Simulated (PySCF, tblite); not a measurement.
# C₆H₈FGeN: geometry, infrared bands and NMR shifts

Wanted: the infrared bands and NMR shifts of C₆H₈FGeN (`N#C[C@H]1C[CH2][GeH2]/[C]1=C/F`), by calculation.

Computed with tblite 0.8.0 and PySCF 2.14.0, with density-fitted response routines of our own, on a single molecule in the gas phase. Atoms are numbered from 0 throughout.

## (1) Starting geometry

17 atoms, charge 0, multiplicity 1; geometry from: force field or distance geometry start.

Bonds of the start (Å): N0–C1 1.17, C1–C2 1.45, C2–C3 1.56, C3–C4 1.54, C4–Ge5 1.93, Ge5–C6 1.90, C6–C7 1.34, C7–F8 1.36, C6–C2 1.51, C2–H9 1.10, C3–H10 1.12, C3–H11 1.10, C4–H12 1.11, C4–H13 1.10, Ge5–H14 1.56, Ge5–H15 1.54, C7–H16 1.08.

## (2) Geometry optimisation with GFN2-xTB

Job settings and geometry (Å):

```
{"job": {"kind": "relax", "xc": "GFN2-xTB", "basis": "xTB"}, "charge": 0, "multiplicity": 1}
N      1.476800    -2.202600     1.741100
C      1.098900    -1.597300     0.810800
C      0.649500    -0.845300    -0.347700
C     -0.856200    -1.117700    -0.636900
C     -1.758000    -0.203600     0.210500
Ge    -0.845500     1.493700     0.297600
C      0.800700     0.632800    -0.099600
C      1.974800     1.284300    -0.129600
F      3.127700     0.617300    -0.417800
H      1.234300    -1.147300    -1.232800
H     -1.115500    -2.192600    -0.440500
H     -1.058400    -0.928200    -1.702800
H     -2.760100    -0.083200    -0.258700
H     -1.866600    -0.609700     1.227400
H     -0.863200     2.102900     1.730900
H     -1.254000     2.459200    -0.829300
H      2.007900     2.349200     0.067500
```

On the command line:

```sh
$ OMP_NUM_THREADS=1 python probes_run.py task.json out
```

This one command runs all jobs of the session in turn.

What it wrote:

```text
step      E/eV     max force
  0    -718.77954    3.536
  1    -718.58630   11.655
  2    -718.94052    1.627
  3    -718.96492    1.564
  4    -718.99891    0.495
  5    -719.02790    0.460
  6    -719.04478    0.604
  7    -719.05817    0.381
  8    -719.06739    0.280
  9    -719.07786    0.395
 10    -719.08446    0.262
 11    -719.08752    0.113
 12    -719.08900    0.097
 13    -719.09071    0.182
 14    -719.09301    0.208
 15    -719.09531    0.140
 16    -719.09715    0.124
 17    -719.09885    0.114
 18    -719.10110    0.159
 19    -719.10403    0.183
 20    -719.10675    0.130
 21    -719.10865    0.114
 22    -719.11027    0.121
 23    -719.11238    0.160
 24    -719.11511    0.178
 25    -719.11767    0.130
 26    -719.11940    0.102
 27    -719.12058    0.081
 28    -719.12170    0.095
 29    -719.12286    0.095
 30    -719.12388    0.076
 31    -719.12475    0.090
 32    -719.12563    0.083
 33    -719.12660    0.111
 34    -719.12756    0.110
 35    -719.12842    0.082
 36    -719.12917    0.077
 37    -719.12992    0.069
 38    -719.13071    0.089
 39    -719.13146    0.096
 40    -719.13203    0.072
 41    -719.13244    0.056
 42    -719.13276    0.046
 43    -719.13308    0.047
 44    -719.13342    0.063
 45    -719.13376    0.052
 46    -719.13406    0.047
 47    -719.13429    0.028
 48    -719.13446    0.030
 49    -719.13460    0.028
 50    -719.13472    0.033
 51    -719.13483    0.025
 52    -719.13494    0.027
 53    -719.13505    0.032
 54    -719.13517    0.026
 55    -719.13530    0.030
 56    -719.13546    0.033
 57    -719.13566    0.044
 58    -719.13586    0.046
 59    -719.13606    0.037
 60    -719.13625    0.032
 61    -719.13648    0.040
 62    -719.13674    0.046
 63    -719.13703    0.055
 64    -719.13732    0.048
 65    -719.13759    0.043
 66    -719.13782    0.034
 67    -719.13800    0.028
 68    -719.13816    0.033
 69    -719.13834    0.050
 70    -719.13854    0.050
 71    -719.13871    0.031
 72    -719.13886    0.030
 73    -719.13902    0.035
 74    -719.13920    0.051
 75    -719.13942    0.046
 76    -719.13962    0.041
 77    -719.13983    0.038
 78    -719.14009    0.055
 79    -719.14040    0.059
 80    -719.14068    0.045
 81    -719.14085    0.036
 82    -719.14096    0.029
 83    -719.14109    0.046
 84    -719.14126    0.046
 85    -719.14141    0.024
 86    -719.14148    0.016
 87    -719.14153    0.021
 88    -719.14160    0.031
 89    -719.14169    0.032
 90    -719.14177    0.022
 91    -719.14182    0.015
 92    -719.14186    0.016
 93    -719.14190    0.019
 94    -719.14196    0.018
 95    -719.14202    0.018
 96    -719.14207    0.015
 97    -719.14210    0.016
 98    -719.14214    0.015
 99    -719.14217    0.014
100    -719.14221    0.017
101    -719.14224    0.018
102    -719.14228    0.014
103    -719.14230    0.010
```

Hardware: 1 thread of Arm Neoverse N1, shared host.

The steps of the relaxation: (not every step is listed) (the energy doesn't fall at every step)

```
step  energy from step 0 (eV)  largest force (eV/Å)
   0                   0.0000                3.5359
   1                   0.1932               11.6548
   2                  -0.1610                1.6268
   3                  -0.1854                1.5645
   4                  -0.2194                0.4948
   5                  -0.2484                0.4598
   6                  -0.2652                0.6038
   7                  -0.2786                0.3811
   8                  -0.2879                0.2800
  17                  -0.3193                0.1138
  26                  -0.3399                0.1019
  35                  -0.3489                0.0824
  44                  -0.3539                0.0626
  53                  -0.3555                0.0316
  62                  -0.3572                0.0459
  71                  -0.3592                0.0311
  80                  -0.3611                0.0450
  89                  -0.3622                0.0325
  98                  -0.3626                0.0149
  99                  -0.3626                0.0139
 100                  -0.3627                0.0168
 101                  -0.3627                0.0176
 102                  -0.3627                0.0137
 103                  -0.3628                0.0102
```

Distances of close pairs at the start and the end, largest changes first:

```
   bond  before (Å)  after (Å)  change (Å)
Ge5–H14       1.557      1.498      -0.059
 Ge5–C6       1.900      1.956      +0.057
 C4–Ge5       1.929      1.983      +0.054
Ge5–H15       1.539      1.503      -0.036
 C3–H10       1.123      1.092      -0.031
  N0–C1       1.172      1.143      -0.029
 C4–H12       1.113      1.089      -0.024
  C6–C7       1.343      1.319      -0.024
```

The final coordinates are the input of the step that follows.

## (3) Vibrational analysis with GFN2-xTB

Job settings and geometry (Å):

```
{"job": {"kind": "ir", "xc": "GFN2-xTB", "basis": "xTB"}, "charge": 0, "multiplicity": 1}
N      1.037357    -1.920107     2.026043
C      0.878053    -1.455341     0.993867
C      0.648544    -0.835317    -0.290415
C     -0.804396    -1.079038    -0.732075
C     -1.753120    -0.313375     0.192469
Ge    -0.855895     1.437449     0.442353
C      0.847697     0.654036    -0.116044
C      1.996494     1.265136    -0.331798
F      3.103384     0.612219    -0.739000
H      1.359821    -1.257034    -1.009452
H     -1.028195    -2.147850    -0.727869
H     -0.909765    -0.712392    -1.756388
H     -2.752733    -0.259118    -0.235353
H     -1.831840    -0.826286     1.152514
H     -0.831753     1.993522     1.833266
H     -1.284242     2.530735    -0.495444
H      2.173591     2.324792    -0.216586
```

What it wrote:

```text
mode    cm-1     km/mol
  1      37.5      2.19
  2      92.7      2.47
  3     124.5      2.69
  4     159.3      4.13
  5     206.7      3.18
  6     250.7      3.54
  7     304.2      5.99
  8     336.4     18.66
  9     374.5      3.24
 10     420.1     40.12
 11     454.3      2.61
 12     525.7      7.45
 13     573.7     12.86
 14     595.2    166.41
 15     609.8     47.42
 16     643.2     51.93
 17     709.3      4.97
 18     784.1     37.42
 19     797.8     21.20
 20     829.8    207.51
 21     890.9      1.28
 22     932.9      3.04
 23     990.7      3.93
 24    1038.6     23.68
 25    1068.0    102.18
 26    1091.4     25.67
 27    1105.1     27.11
 28    1151.1      2.21
 29    1217.9      3.74
 30    1239.1      0.98
 31    1249.1      6.98
 32    1268.4     13.04
 33    1321.3      0.40
 34    1450.4      2.87
 35    1481.9      2.27
 36    1698.1    140.18
 37    1972.5    241.42
 38    2039.1    422.46
 39    2403.3    188.61
 40    2928.7     12.38
 41    2959.4     13.39
 42    2969.5     47.85
 43    2980.4     35.59
 44    2997.1     26.32
 45    3067.1     18.37
```

Which atoms move in the most intense modes:

```
cm⁻¹  km/mol                                 atoms
 595   166.4                     H14 42 %, C1 10 %
 643    51.9  H14 17 %, C3 13 %, H13 12 %, C4 10 %
 830   207.5                    H15 50 %, H14 47 %
1068   102.2            C7 31 %, F8 21 %, H10 13 %
1698   140.2                      C6 52 %, C7 45 %
1972   241.4                    H15 72 %, H14 27 %
2039   422.5                    H14 71 %, H15 27 %
2403   188.6                      C1 60 %, N0 40 %
```

## (4) Shielding tensors: PBE0/pcSseg-1

Same as in step 3 but for these lines:

```diff
@@ -1,2 +1,2 @@
-{"job": {"kind": "ir", "xc": "GFN2-xTB", "basis": "xTB"}, "charge": 0, "multiplicity": 1}
+{"job": {"kind": "nmr", "xc": "PBE0", "basis": "pcSseg-1"}, "charge": 0, "multiplicity": 1}
 N      1.037357    -1.920107     2.026043
```

Level: GIAO PBE0/pcSseg-1 NMR shielding, non-relativistic, gas phase.

What it wrote:

```text
coarse grid: 68696 points
cycle   1  E = -2463.9268551692  dE =  6.320e-01  |g| = 1.027e+00  |ddm| = 4.000e+00
cycle   2  E = -2463.7701638475  dE =  1.567e-01  |g| = 1.326e+00  |ddm| = 1.478e+00
cycle   3  E = -2464.0157996762  dE = -2.456e-01  |g| = 3.640e-01  |ddm| = 1.074e+00
cycle   4  E = -2464.0408358521  dE = -2.504e-02  |g| = 1.130e-01  |ddm| = 2.866e-01
cycle   5  E = -2464.0431063732  dE = -2.271e-03  |g| = 3.088e-02  |ddm| = 9.738e-02
cycle   6  E = -2464.0433034490  dE = -1.971e-04  |g| = 6.983e-03  |ddm| = 2.776e-02
cycle   7  E = -2464.0433122056  dE = -8.757e-06  |g| = 2.937e-03  |ddm| = 8.587e-03
final grid: 145864 points
cycle   8  E = -2464.0432949808  dE =  3.321e-06  |g| = 4.981e-03  |ddm| = 8.011e-03
cycle   9  E = -2464.0432837138  dE =  1.127e-05  |g| = 8.832e-03  |ddm| = 1.241e-02
cycle  10  E = -2464.0433000561  dE = -1.634e-05  |g| = 4.493e-04  |ddm| = 8.005e-03
cycle  11  E = -2464.0433000969  dE = -4.084e-08  |g| = 7.747e-05  |ddm| = 3.910e-04
cycle  12  E = -2464.0433000982  dE = -1.237e-09  |g| = 2.441e-05  |ddm| = 6.815e-05
cycle  13  E = -2464.0433000983  dE = -1.151e-10  |g| = 4.888e-06  |ddm| = 1.916e-05
converged SCF energy = -2464.0433000983

GIAO shielding tensors (ppm)
atom      isotropic    diamagn.    paramagn.     s11        s22        s33       span
  0 N      -32.506     340.317    -372.823   -209.174   -173.368    285.026    494.201
  1 C       62.474     261.839    -199.365    -59.556    -47.685    294.662    354.218
  2 C      155.731     246.388     -90.657    144.660    156.234    166.299     21.639
  3 C      151.178     245.841     -94.663    129.571    155.044    168.919     39.348
  4 C      175.809     250.211     -74.403    158.619    175.801    193.006     34.387
  5 Ge    1470.188    2753.665   -1283.477   1374.508   1448.875   1587.179    212.671
  6 C       68.290     265.282    -196.993    -21.983     87.646    139.207    161.190
  7 C       25.692     245.569    -219.877    -72.889     74.314     75.651    148.541
  8 F      249.345     473.457    -224.112    122.381    248.838    376.817    254.436
  9 H       27.765      30.118      -2.352     23.998     25.508     33.790      9.791
 10 H       29.298      29.283       0.015     23.694     27.227     36.972     13.278
 11 H       30.137      30.369      -0.232     25.201     27.936     37.275     12.074
 12 H       30.275      28.872       1.404     24.671     27.216     38.939     14.268
 13 H       29.971      30.154      -0.183     25.444     26.986     37.484     12.040
 14 H       27.097      28.718      -1.620     20.748     21.197     39.348     18.600
 15 H       27.346      28.711      -1.364     20.746     21.648     39.646     18.900
 16 H       24.852      29.399      -4.547     19.902     24.710     29.943     10.041
```

Wall time 87 s (1 thread of Arm Neoverse N1, shared host); peak memory 1.1 GiB.

The references, computed at this level on geometries of the same kind, shield at (ppm): 1H TMS 31.72, 13C TMS 186.9, 19F CFCl3 170.9, 15N NH3 267.7, 73Ge GeMe4 1331. Their shielding less the atom's gives the shift. The references are single molecules in the gas phase, so shifts against H2O, NH3, PH3, H3PO4 or CFCl3 are not on the usual liquid scales and can be off by tens of ppm.

```
atoms                                                  environment  σ (ppm)  δ (ppm)
   C7                                                    alkene CH     25.7    161.2
   C1                                               nitrile carbon     62.5    124.5
   C6                              fully substituted alkene carbon     68.3    118.6
   C3                                            sp3 CH2 in a ring    151.2     35.7
   C2                                               allylic sp3 CH    155.7     31.2
   C4                                         sp3 CH2 bonded to Ge    175.8     11.1
  H16                                     hydrogen on an alkene CH    24.85     6.86
  H14  hydrogen on a germanium bonded to 2 C, in a 5-membered ring    27.10     4.62
  H15  hydrogen on a germanium bonded to 2 C, in a 5-membered ring    27.35     4.37
   H9                                hydrogen on an allylic sp3 CH    27.77     3.95
  H10                             hydrogen on an sp3 CH2 in a ring    29.30     2.42
  H13                          hydrogen on an sp3 CH2 bonded to Ge    29.97     1.75
  H11                             hydrogen on an sp3 CH2 in a ring    30.14     1.58
  H12                          hydrogen on an sp3 CH2 bonded to Ge    30.28     1.44
   N0                                             nitrile nitrogen    -32.5    300.2
  Ge5           germanium bonded to 2 C, 2 H, in a 5-membered ring     1470     -139
   F8                                             vinylic fluorine    249.3    -78.4
```

Charges from the same density, by scheme (e):

```
atoms  Mulliken    IAO  Hirshfeld  ESP fit
   N0     -0.25  -0.25      -0.23    -0.48
   C1      0.17   0.14       0.08     0.39
   C2     -0.28  -0.15      -0.01    -0.05
   C3     -0.11  -0.24      -0.06    -0.16
   C4     -0.48  -0.50      -0.15    -0.18
  Ge5      0.56   0.62       0.34     0.26
   C6     -0.57  -0.29      -0.11    -0.21
   C7      0.36   0.16       0.04     0.02
   F8     -0.28  -0.27      -0.08    -0.14
```

Mayer bond orders: N0–C1 3.05, C1–C2 0.95, C2–C3 1.02, C3–C4 1.00, C4–Ge5 0.95, Ge5–C6 0.79, C6–C7 1.91, C7–F8 0.96, C6–C2 0.95.

Ring of atoms C2, C3, C4, Ge5, C6: NICS(0) -5.1, NICS(1) -3.9, NICS(1)zz -2.7 ppm (means of both faces).

## (5) Outcome

| quantity | value |
| --- | --- |
| strongest single infrared mode (GFN2-xTB) | 2039 cm⁻¹, 422 km/mol |
| zero-point energy (GFN2-xTB) | 74.8 kcal/mol |
| 13C shifts against TMS (PBE0/pcSseg-1) | 161.2, 124.5, 118.6, 35.7, 31.2, 11.1 ppm |
| 1H shifts against TMS (PBE0/pcSseg-1) | 6.86, 4.62, 4.37, 3.95, 2.42, 1.75, 1.58, 1.44 ppm |
| 15N shifts against NH3 (PBE0/pcSseg-1) | 300.2 ppm |
| 73Ge shifts against GeMe4 (PBE0/pcSseg-1) | -139 ppm |
| 19F shifts against CFCl3 (PBE0/pcSseg-1) | -78.4 ppm |

Over 103 steps the energy fell by 0.363 eV; of the close pairs, Ge5–H14 changed most, 1.557 to 1.498 Å. No mode is imaginary among the 45: a minimum at this level. The strongest single mode, at 2039 cm⁻¹, moves mainly H14. Unscaled tight-binding wavenumbers are off by several per cent, some by more. Its intensities can rank the bands wrongly. The most deshielded hydrogen is H16 (hydrogen on an alkene CH), at 6.86 ppm: olefinic region. At PBE0/pcSseg-1: The largest span, 494 ppm, is at N0, where the paramagnetic term is -373 ppm. Spin-orbit coupling is left out, which matters for shieldings and couplings at and beside the heavy atoms.
